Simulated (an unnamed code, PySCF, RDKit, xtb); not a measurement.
# Al3H6F3: ranking a sample of isomers

A sample of isomers of Al3H6F3 is drawn. Aim: find which of them has the lowest free energy at 298.15 K, then its properties. The sample is small against all isomers, and the most stable one of this formula need not be in it. One structure proposed beforehand is put among the starts (marked given), to see whether the search confirms or beats it.

Plan: many cheap relaxations first (GFN2-xTB), then density-functional screening, relaxation at r2SCAN-D4/def2-SVP, vibrations (at GFN2-xTB) and a final energy. The numbers are computed, not measured.

4 further runs of the same task are left out: 4 set aside as unsound or not needed.

### 1 Drawing up candidates

Isomers were drawn by moving bonds and hydrogen atoms under normal valences; this is a sample, not all of them. O–O, O–halogen and N–halogen bonds and N–N–N chains are not drawn. That gives 1 candidate.

Candidates are built by distance geometry, with a force field where one applies, in up to four conformers (letters a to d). 4 starts with atoms placed at random are added, to find patterns that the rules miss. 12 more come from a given structure, shaken or with two atoms exchanged.

### 2 Search with GFN2-xTB

All 17 starts are relaxed the same way. One of them, c851 (given structure with two atoms exchanged), in full:

The input, start.xyz:

```xyz
12
c851
Al     1.987970     0.040670     0.317120
Al    -1.116810     1.627380     0.398490
Al     0.634830     1.217820     0.522630
F     -0.871850    -1.669400    -0.716030
F     -1.448480    -0.032210    -0.227920
F      0.819480    -1.186570    -0.304150
H      2.834960     0.515450    -0.865480
H      2.429490    -0.404260     1.713380
H     -1.284050     2.605190    -0.767680
H     -1.678320     1.706240     1.820960
H     -0.968880    -1.757630    -2.241180
H     -1.338340    -2.662670     0.349860
```

Started as:

```bash
$ xtb start.xyz --gfn 2 --opt
```

What it wrote, shortened:

```text
* xtb version 6.7.1
[...]
          :  # basis functions                  48          :
[...]
          :  # electrons                        36          :
[...]
          :  Hamiltonian                  GFN2-xTB          :
[...]
          :  net charge                          0          :
          :  unpaired electrons                  0          :
[...]
   *** convergence criteria satisfied after 26 iterations ***
[...]
   *** GEOMETRY OPTIMIZATION CONVERGED AFTER 83 ITERATIONS ***
[...]
   *** convergence criteria satisfied after 3 iterations ***
[...]
         ::                     SUMMARY                     ::
         :::::::::::::::::::::::::::::::::::::::::::::::::::::
         :: total energy             -20.754605500143 Eh    ::
         :: gradient norm              0.000689433946 Eh/a0 ::
         :: HOMO-LUMO gap              2.897281465028 eV    ::
         ::.................................................::
         :: SCC energy               -20.823834924438 Eh    ::
         :: -> isotropic ES            0.096792050226 Eh    ::
         :: -> anisotropic ES         -0.001472613722 Eh    ::
         :: -> anisotropic XC         -0.018252233013 Eh    ::
         :: -> dispersion             -0.008091328120 Eh    ::
         :: repulsion energy           0.069229424294 Eh    ::
         :: add. restraining           0.000000000000 Eh    ::
         :: total charge               0.000000000000 e     ::
         :::::::::::::::::::::::::::::::::::::::::::::::::::::
[...]
        18        2.0000           -0.3632579              -9.8848 (HOMO)
        19                         -0.2567848              -6.9875 (LUMO)
[...]
          | TOTAL ENERGY              -20.754605500143 Eh   |
          | GRADIENT NORM               0.000689433946 Eh/α |
          | HOMO-LUMO GAP               2.897281465028 eV   |
           -------------------------------------------------
[...]
```

### 3 The minima found

17 of the 17 relaxations converged; 5 ended on a minimum already found. 12 distinct structures remain:

```
label    start                            SMILES after     spin  energy (kcal/mol)           note
 c769  altered         [F]1[AlH2][F][AlH2][F][AlH2]1 ‡  singlet                0.0               
 c809   random    [F][Al]1[F][AlH2][F][AlH2]1.[H][H] ‡  singlet               45.3     fell apart
 c851  altered   [H][H][AlH]1[F][AlH]([F])[F][AlH2]1 ‡  singlet               57.4  loosely bound
 c386   random  [F][AlH2]1[Al]2[F][AlH2]21[F].[H][H] ‡  singlet               61.7     fell apart
 c861  altered         [F][AlH2]1[F][AlH2][F][AlH2]1 ‡  triplet               82.9               
 c753  altered       [F]1[AlH2][F][AlH2]2[F][AlH2]12 ‡  triplet               89.6               
 c322  altered       [F]1[AlH2][F][AlH2]2[F][AlH2]12 ‡  triplet               89.8               
 c063  altered          [F]1[AlH][F][AlH3][F][AlH2]1 ‡  triplet               92.6               
 c844   random     [F][Al]([FH])[AlH2]1[H][AlH2]1[F] ‡  singlet               95.0      H-bridged
 c190  altered   [F][AlH2]1[H][AlH2]([F])([FH])[Al]1 ‡  singlet              106.6      H-bridged
 c485   random       [H]1[F][AlH][AlH2][F][AlH2][F]1 ‡  singlet              107.0      H-bridged
 c084  altered       [F][AlH]12[F][AlH2]1[AlH2]2[FH] ‡  triplet              150.3
```

‡ marks the bonded skeleton alone, with all bonds drawn single: no Lewis structure was assigned that passes a check against the bond lengths.

GFN2-xTB has no spin polarisation, so it can't rank spin states and is rough for open shells.

### 4 Second filter: single points

A choice of the minima (the low ones first, few conformers of a pattern, up to a cap) and the lowest that fell apart get a single point at r2SCAN-D4/def2-SVP on the tight-binding geometry, and one at HF/STO-3G for comparison. The lowest singlets are also tried as triplets at the same geometry (label ending in t). The first, c769:

The input, input.yaml:

```yaml
crystal:
  periodic: [false, false, false]
  atoms:
    - symbol: Al
      position_ang: [1.941784, 0.114259, 0.052981]
    - symbol: Al
      position_ang: [-1.192646, 1.498619, 0.715320]
    - symbol: Al
      position_ang: [-0.951994, -1.706069, -0.637042]
    - symbol: F
      position_ang: [0.577500, 1.195584, 0.533717]
    - symbol: F
      position_ang: [-1.532957, -0.136982, 0.033451]
    - symbol: F
      position_ang: [0.755383, -1.150553, -0.442118]
    - symbol: H
      position_ang: [2.563440, 0.692948, -1.221081]
    - symbol: H
      position_ang: [2.622947, -0.367989, 1.336188]
    - symbol: H
      position_ang: [-1.597197, 2.531784, -0.338907]
    - symbol: H
      position_ang: [-1.519786, 1.451571, 2.210525]
    - symbol: H
      position_ang: [-1.265481, -1.712065, -2.135559]
    - symbol: H
      position_ang: [-1.209447, -2.785539, 0.417795]
basis:
  gaussian:
    orbitals: def2-SVP
scf:
  lower_state_search: "off"
magnetization:
  spin_polarized: false
  initial_magnetization: 0
hamiltonian:
  xc: r2scan
  dispersion: d4
```

Started as:

```bash
$ dft run input.yaml --threads 2 --pin off --max-ram 4350MiB --events-out events.jsonl --progress --plain --runs-dir runs
```

What it wrote, shortened:

```text
Warning: RAYON_NUM_THREADS=2 ignored (pool sized by the plan → 2); use --threads N
Functional definition: r2SCAN
  name "r2SCAN"
[...]
1371 factors; their error is unknown
[...]
mean field -28028.85150514 eV, -1030.0412941760 hartree, gradient 1.1e-6 eV, S^2 0.000000; 0 other end points of the search recorded, 0 dependent functions left out
reference -28028.85152184 eV, -1030.0412947896 hartree; 36, 36 occupied and 90, 90 virtual orbitals, 1371 factors
Total energy: -28028.91967640 eV, -1030.0437994235 hartree
Checks for a lower state left out: stability, starts, cluster_reference, orbital_swaps, neighbouring_geometries, increment
```

Run time: 1.2 s. Hardware: 2 threads of AMD EPYC 9R45 (Zen 5), shared host; peak memory 0.18 GiB.

Relative energies in kcal/mol, each column from its lowest structure that stays in one piece:

```
label                                SMILES     spin  GFN2-xTB  HF/STO-3G  r2SCAN-D4/def2-SVP
 c769       [F]1[AlH2][F][AlH2][F][AlH2]1 ‡  singlet       0.0        0.0                 0.0
 c809  [F][Al]1[F][AlH2][F][AlH2]1.[H][H] ‡  singlet      45.3      151.4                75.2
 c753     [F]1[AlH2][F][AlH2]2[F][AlH2]12 ‡  triplet      89.6      219.3               119.4
 c322     [F]1[AlH2][F][AlH2]2[F][AlH2]12 ‡  triplet      89.8      222.5               122.7
 c861       [F][AlH2]1[F][AlH2][F][AlH2]1 ‡  triplet      82.9      237.3               129.7
c769t       [F]1[AlH2][F][AlH2][F][AlH2]1 ‡  triplet         –          –               152.0
```

‡ marks the bonded skeleton alone, with all bonds drawn single: no Lewis structure was assigned that passes a check against the bond lengths.

### 5 Refinement at r2SCAN-D4/def2-SVP

3 candidates are relaxed at r2SCAN-D4/def2-SVP (chosen among the lowest in one piece, with other spins of them). The first, c769:

The input, input.yaml:

```yaml
crystal:
  periodic: [false, false, false]
  atoms:
    - {symbol: Al, position_ang: [1.941784, 0.114259, 0.052981]}
    - {symbol: Al, position_ang: [-1.192646, 1.498619, 0.715320]}
    - {symbol: Al, position_ang: [-0.951994, -1.706069, -0.637042]}
    - {symbol: F, position_ang: [0.577500, 1.195584, 0.533717]}
    - {symbol: F, position_ang: [-1.532957, -0.136982, 0.033451]}
    - {symbol: F, position_ang: [0.755383, -1.150553, -0.442118]}
    - {symbol: H, position_ang: [2.563440, 0.692948, -1.221081]}
    - {symbol: H, position_ang: [2.622947, -0.367989, 1.336188]}
    - {symbol: H, position_ang: [-1.597197, 2.531784, -0.338907]}
    - {symbol: H, position_ang: [-1.519786, 1.451571, 2.210525]}
    - {symbol: H, position_ang: [-1.265481, -1.712065, -2.135559]}
    - {symbol: H, position_ang: [-1.209447, -2.785539, 0.417795]}
basis:
  gaussian:
    orbitals: def2-SVP
hamiltonian:
  xc: r2scan
  dispersion: d4
scf:
  lower_state_search: "off"
relax:
  f_tol: 0.006
```

Started as:

```bash
$ dft run input.yaml --threads 2 --pin off --max-ram 4350MiB --events-out events.jsonl --progress --plain --runs-dir runs
```

What it wrote, shortened:

```text
Warning: RAYON_NUM_THREADS=2 ignored (pool sized by the plan → 2); use --threads N
[...]
Functional definition: r2SCAN
  name "r2SCAN"
[...]
1371 factors; their error is unknown
[...]
mean field -28028.85150503 eV, -1030.0412941718 hartree, gradient 4.3e-6 eV, S^2 0.000000; 0 other end points of the search recorded, 0 dependent functions left out
[...]
reference -28028.85152172 eV, -1030.0412947854 hartree; 36, 36 occupied and 90, 90 virtual orbitals, 1371 factors
[...]
Atom 8 at    -1.618823     2.578387    -0.357695 Å, force     0.000347     0.000598    -0.000035 eV/Å
Atom 9 at    -1.543462     1.474282     2.256526 Å, force     0.000106     0.000847     0.000053 eV/Å
Atom 10 at    -1.287177    -1.737128    -2.182586 Å, force    -0.000176    -0.000384     0.000054 eV/Å
Atom 11 at    -1.226024    -2.836473     0.433989 Å, force    -0.000074    -0.000251    -0.000036 eV/Å
Dipole moment:     0.000221     0.000473    -0.000182 e Å
Checks for a lower state left out: stability, starts, cluster_reference, orbital_swaps, neighbouring_geometries, increment
```

Run time: 7.5 s. Hardware: 2 threads of AMD EPYC 9R45 (Zen 5), shared host; peak memory 0.18 GiB.

Energy change by step (eV): 0.0000, -0.1146, -0.1269, -0.1269, -0.1269.

After the run. Bond lengths: Al1–F4 1.824 Å, Al2–F4 1.824 Å, Al2–F5 1.824 Å, Al3–F5 1.824 Å, Al1–F6 1.824 Å, Al3–F6 1.824 Å, Al1–H7 1.576 Å, Al1–H8 1.576 Å, Al2–H9 1.576 Å, Al2–H10 1.576 Å, Al3–H11 1.576 Å, Al3–H12 1.576 Å. Some angles: Al1–F4–Al2 148.2°, F4–Al1–F6 91.8°, F4–Al2–F5 91.8°, Al2–F5–Al3 148.2°, F5–Al3–F6 91.8°, Al1–F6–Al3 148.2°, F4–Al1–H7 107.6°, F4–Al1–H8 107.6°, F6–Al1–H7 107.6°, F6–Al1–H8 107.6°.

### 6 The relaxed candidates

```
label     spin  r2SCAN-D4/def2-SVP (kcal/mol)  r2SCAN-D4/def2-SVP, relaxed (kcal/mol)     time                                           note
 c769  singlet                            0.0                                     0.0    7.5 s                                               
 c322  triplet                          122.7                                    82.9    4 min                           same minimum as c753
 c753  triplet                          119.4                                    82.9  2.7 min  rearranged to [F]1[AlH2][F][AlH2][F][AlH2]1 ‡
```

‡ marks the bonded skeleton alone, with all bonds drawn single: no Lewis structure was assigned that passes a check against the bond lengths.

c769: Bond lengths: Al1–F4 1.824 Å, Al2–F4 1.824 Å, Al2–F5 1.824 Å, Al3–F5 1.824 Å, Al1–F6 1.824 Å, Al3–F6 1.824 Å, Al1–H7 1.576 Å, Al1–H8 1.576 Å, Al2–H9 1.576 Å, Al2–H10 1.576 Å, Al3–H11 1.576 Å, Al3–H12 1.576 Å. Some angles: Al1–F4–Al2 148.2°, F4–Al1–F6 91.8°, F4–Al2–F5 91.8°, Al2–F5–Al3 148.2°, F5–Al3–F6 91.8°, Al1–F6–Al3 148.2°, F4–Al1–H7 107.6°, F4–Al1–H8 107.6°, F6–Al1–H7 107.6°, F6–Al1–H8 107.6°.

c322: Bond lengths: Al1–F4 1.821 Å, Al2–F4 1.826 Å, Al2–F5 1.815 Å, Al3–F5 1.866 Å, Al1–F6 1.821 Å, Al3–F6 1.844 Å, Al1–H7 1.577 Å, Al1–H8 1.577 Å, Al2–H9 1.577 Å, Al2–H10 1.577 Å, Al3–H11 1.807 Å, Al3–H12 1.680 Å. Some angles: Al1–F4–Al2 145.2°, F4–Al1–F6 92.4°, F4–Al2–F5 92.2°, Al2–F5–Al3 151.9°, F5–Al3–F6 86.1°, Al1–F6–Al3 152.2°, F4–Al1–H7 107.6°, F4–Al1–H8 107.6°, F6–Al1–H7 107.6°, F6–Al1–H8 107.6°.

c753: Bond lengths: Al1–F4 1.815 Å, Al2–F4 1.866 Å, Al2–F5 1.844 Å, Al3–F5 1.821 Å, Al1–F6 1.826 Å, Al3–F6 1.821 Å, Al1–H7 1.577 Å, Al1–H8 1.577 Å, Al2–H9 1.681 Å, Al2–H10 1.806 Å, Al3–H11 1.577 Å, Al3–H12 1.577 Å. Some angles: Al1–F4–Al2 151.9°, F4–Al1–F6 92.2°, F4–Al2–F5 86.1°, Al2–F5–Al3 152.2°, F5–Al3–F6 92.4°, Al1–F6–Al3 145.2°, F4–Al1–H7 108.1°, F4–Al1–H8 108.0°, F6–Al1–H7 107.4°, F6–Al1–H8 107.3°.

### 7 Are they minima? Harmonic frequencies

The lowest few in one piece go on as finalists. In this search the thermal terms come from GFN2-xTB at its own nearest minimum. The first, c769:

The input, start.xyz:

```xyz
12
c769
Al     1.953010     0.116475     0.054061
Al    -1.198734     1.507565     0.719248
Al    -0.956262    -1.717371    -0.642055
F      0.596435     1.230338     0.550966
F     -1.576501    -0.140723     0.034566
F      0.777790    -1.181615    -0.457724
H      2.603671     0.711407    -1.251988
H      2.667624    -0.379576     1.367962
H     -1.618823     2.578387    -0.357695
H     -1.543462     1.474282     2.256526
H     -1.287177    -1.737128    -2.182586
H     -1.226024    -2.836473     0.433989
```

Started as:

```bash
$ xtb start.xyz --gfn 2 --ohess tight
```

What it wrote, shortened:

```text
[...]
         ::                     SUMMARY                     ::
         :::::::::::::::::::::::::::::::::::::::::::::::::::::
         :: total energy             -20.846082121566 Eh    ::
         :: gradient norm              0.000078372343 Eh/a0 ::
         :: HOMO-LUMO gap              5.942225620662 eV    ::
         ::.................................................::
         :: SCC energy               -20.912197789180 Eh    ::
         :: -> isotropic ES            0.104966288499 Eh    ::
         :: -> anisotropic ES          0.010955309864 Eh    ::
         :: -> anisotropic XC         -0.010107669342 Eh    ::
         :: -> dispersion             -0.008002371368 Eh    ::
         :: repulsion energy           0.066115667614 Eh    ::
         :: add. restraining           0.000000000000 Eh    ::
         :: total charge              -0.000000000000 e     ::
         :::::::::::::::::::::::::::::::::::::::::::::::::::::
[...]
          | TOTAL ENERGY              -20.846082121566 Eh   |
          | TOTAL ENTHALPY            -20.786000625709 Eh   |
          | TOTAL FREE ENERGY         -20.832187300622 Eh   |
          | GRADIENT NORM               0.000078360149 Eh/α |
[...]
```

### 8 Thermal terms of the finalists

As xtb prints them, at 298.15 K, with its own treatment of low modes:

```csv
label,SMILES,spin,lowest mode (cm⁻¹),zero-point (kcal/mol),G − E (kcal/mol)
c769,[F]1[AlH2][F][AlH2][F][AlH2]1 ‡,singlet,82,30.0,8.7
c753,[F]1[AlH2][F][AlH2][F][AlH2]1 ‡,triplet,60,27.2,4.0
```

‡ marks the bonded skeleton alone, with all bonds drawn single: no Lewis structure was assigned that passes a check against the bond lengths.

### 9 Energies at the top level

Single points at CCSD(T)/def2-SVP + MP2/def2-TZVPP - MP2/def2-SVP on the refined geometries decide the order.

c769, CCSD(T)/def2-SVP:

The input, input.yaml:

```yaml
crystal:
  periodic: [false, false, false]
  atoms:
    - symbol: Al
      position_ang: [1.953010, 0.116475, 0.054061]
    - symbol: Al
      position_ang: [-1.198734, 1.507565, 0.719248]
    - symbol: Al
      position_ang: [-0.956262, -1.717371, -0.642055]
    - symbol: F
      position_ang: [0.596435, 1.230338, 0.550966]
    - symbol: F
      position_ang: [-1.576501, -0.140723, 0.034566]
    - symbol: F
      position_ang: [0.777790, -1.181615, -0.457724]
    - symbol: H
      position_ang: [2.603671, 0.711407, -1.251988]
    - symbol: H
      position_ang: [2.667624, -0.379576, 1.367962]
    - symbol: H
      position_ang: [-1.618823, 2.578387, -0.357695]
    - symbol: H
      position_ang: [-1.543462, 1.474282, 2.256526]
    - symbol: H
      position_ang: [-1.287177, -1.737128, -2.182586]
    - symbol: H
      position_ang: [-1.226024, -2.836473, 0.433989]
basis:
  gaussian: {orbitals: def2-SVP}
correlation: {method: ccsd_t, frozen_orbitals: {H: 0, F: 1, Al: 5}}
```

Started as:

```bash
$ dft run input.yaml --threads 2 --pin off --max-ram 4350MiB --events-out events.jsonl --progress --plain --runs-dir runs
```

What it wrote, shortened:

```text
Warning: RAYON_NUM_THREADS=2 ignored (pool sized by the plan → 2); use --threads N
Functional definition: HF
  name "HF"
[...]
1158 factors; integrals over basis functions are off by at most 1.2e-3 eV
[...]
mean field -27957.39244605 eV, -1027.4152221911 hartree, gradient 8.5e-7 eV, S^2 0.000000; 0 other end points of the search recorded, 0 dependent functions left out
18 core orbitals not correlated: weight in the atoms' cores, before any rotation towards them, 1.000 or more for the frozen orbitals, at most 0.000 for the correlated occupied ones
reference -27957.39244605 eV, -1027.4152221911 hartree; 18, 18 occupied and 90, 90 virtual orbitals, 1158 factors
second order -21.02557184 eV of doubles, -0.00000000 eV of singles
cycle   1  -21.71508250 eV  change   -6.9e-1 eV  update   1.1e-1
[...]
cycle   9  -22.40349676 eV  change   -1.2e-5 eV  update   6.5e-6
perturbative correction -0.29335197 eV, -0.0107804860 hartree
Total energy: -27980.08929478 eV, -1028.2493159974 hartree
```

Run time: 7.8 s. Hardware: 2 threads of AMD EPYC 9R45 (Zen 5), shared host; peak memory 0.71 GiB.

### 10 c769 at MP2/def2-TZVPP

The input, input.yaml:

```yaml
crystal:
  periodic: [false, false, false]
  atoms:
    - {symbol: Al, position_ang: [1.953010, 0.116475, 0.054061]}
    - {symbol: Al, position_ang: [-1.198734, 1.507565, 0.719248]}
    - {symbol: Al, position_ang: [-0.956262, -1.717371, -0.642055]}
    - {symbol: F, position_ang: [0.596435, 1.230338, 0.550966]}
    - {symbol: F, position_ang: [-1.576501, -0.140723, 0.034566]}
    - {symbol: F, position_ang: [0.777790, -1.181615, -0.457724]}
    - {symbol: H, position_ang: [2.603671, 0.711407, -1.251988]}
    - {symbol: H, position_ang: [2.667624, -0.379576, 1.367962]}
    - {symbol: H, position_ang: [-1.618823, 2.578387, -0.357695]}
    - {symbol: H, position_ang: [-1.543462, 1.474282, 2.256526]}
    - {symbol: H, position_ang: [-1.287177, -1.737128, -2.182586]}
    - {symbol: H, position_ang: [-1.226024, -2.836473, 0.433989]}
basis:
  gaussian:
    orbitals: def2-TZVPP
correlation:
  method: mp2
  frozen_orbitals: {H: 0, F: 1, Al: 5}
```

Started as:

```bash
$ dft run input.yaml --threads 2 --pin off --max-ram 4350MiB --events-out events.jsonl --progress --plain --runs-dir runs
```

What it wrote, shortened:

```text
Warning: RAYON_NUM_THREADS=2 ignored (pool sized by the plan → 2); use --threads N
Functional definition: HF
  name "HF"
[...]
1812 factors; integrals over basis functions are off by at most 1.5e-3 eV
[...]
mean field -27974.32314793 eV, -1028.0374140091 hartree, gradient 2.9e-6 eV, S^2 0.000000; 0 other end points of the search recorded, 0 dependent functions left out
18 core orbitals not correlated: weight in the atoms' cores, before any rotation towards them, 1.000 or more for the frozen orbitals, at most 0.000 for the correlated occupied ones
reference -27974.32314793 eV, -1028.0374140091 hartree; 18, 18 occupied and 267, 267 virtual orbitals, 1812 factors
second order -27.70985089 eV of doubles, -0.00000000 eV of singles
Total energy: -28002.03299882 eV, -1029.0557322469 hartree
```

Wall time 5.1 s (2 threads of AMD EPYC 9R45 (Zen 5), shared host); peak memory 0.92 GiB.

(Part 1 of 2 ends here.)
